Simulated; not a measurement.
**Hf2NbF: what a guessed cell relaxes into**

The task: take a trial cell of Hf2NbF to zero force and stress.

Program: an electronic-structure code. Level of theory: DFT PBE, scalar-relativistic, plane waves, PAW. These are calculated values, not measurements.

1 further run of the same task is left out (set aside as unsound or not needed).

### Step 1. The system as given

It takes space group R-3m (No. 166, trigonal). Conventional cell: a = 4.955 Å, b = 4.955 Å, c = 11.032 Å, α = 90.00°, β = 90.00°, γ = 120.00°. Hf (site symmetry 3m) has 1 F at 1.58 Å as nearest neighbours. Nb (site symmetry -3m) has 6 Hf at 2.87 Å as nearest neighbours. Around F (site symmetry -3m) lie 2 Hf at 1.58 Å.

As a file:

```cif
data_structure
_symmetry_space_group_name_H-M 'R-3m:H'
_symmetry_Int_Tables_number 166
_cell_length_a 4.9553
_cell_length_b 4.9553
_cell_length_c 11.0316
_cell_angle_alpha 90.000
_cell_angle_beta 90.000
_cell_angle_gamma 120.000
_cell_volume 234.59
loop_
_atom_site_label
_atom_site_type_symbol
_atom_site_symmetry_multiplicity
_atom_site_Wyckoff_symbol
_atom_site_fract_x
_atom_site_fract_y
_atom_site_fract_z
_atom_site_occupancy
Hf1 Hf 6 c 0.33333 0.66667 0.52352 1
Nb1 Nb 3 b 0.33333 0.66667 0.16667 1
F1 F 3 a 0.00000 0.00000 0.00000 1
```

The cell is invented: random cell by space group and Wyckoff sites (R-3m, No. 166). Its size is a rough estimate.

### Step 2. Probe: one point on a coarse mesh

The input, input.yaml:

```yaml
crystal:
  lattice:
    - [2.47764529, 1.43046918, 3.6771956]
    - [-2.47764529, 1.43046918, 3.6771956]
    - [0.0, -2.86093835, 3.6771956]
  atoms:
    - { symbol: Hf, position: [0.85685684, 0.85685684, 0.85685684] }
    - { symbol: Hf, position: [0.14314316, 0.14314316, 0.14314316] }
    - { symbol: Nb, position: [0.5, 0.5, 0.5] }
    - { symbol: F, position: [0.0, 0.0, 0.0] }
basis:
  ecutwfc: 420
kpoints:
  mp_grid: { grid: [6, 6, 6] }
hamiltonian:
  xc: pbe
scf:
  occupations: { method: gaussian, width: 0.1 }
  lower_state_search: "off"
output:
  forces: true
  stress: true
  eigenvalues: true
```

On the command line:

```bash
$ dft run input.yaml --threads 1 --pin off --max-ram 2560MiB --backend cpu --events-out ev --progress --plain --runs-dir out
```

Standard output (excerpt; [...] marks lines left out):

```text
[...]
SCF converged after 9 iterations
Free energy (F): -36792.855473 eV
[...]
E sigma→0 (E₀):  -36792.848670 eV
Entropy (-TS):   -0.013605 eV (-3.401 meV/atom)
Fermi energy:    16.101916 eV
[...]
--- Forces (eV/Å), atoms counted from 1 ---
  atom   1  Hf     0.00000000    -0.00000001   -23.03147910
  atom   2  Hf     0.00000000     0.00000001    23.03147910
  atom   3  Nb     0.00000000     0.00000000    -0.00000000
  atom   4  F      0.00000000     0.00000000     0.00000000
[...]
--- Stress (GPa, compression-positive) ---
       13.205113      -0.000000       0.000000
       -0.000000      13.205113       0.000000
        0.000000       0.000000     147.405332
  P = ⅓ Tr σ = 57.9385 GPa (579.385 kbar)
--- Band table (eV; the first three rows and the last of 32) ---
[...]
```

Run time: 7.5 s. Hardware: 1 thread of Arm Neoverse V1, shared host; peak memory 0.4 GiB.

Read-out: pressure 57.9 GPa, largest force 23.03 eV/Å, gap on this mesh none (metal). A guess like this is first relaxed loosely on the coarse mesh.

(Continued in part 2 of 3.)
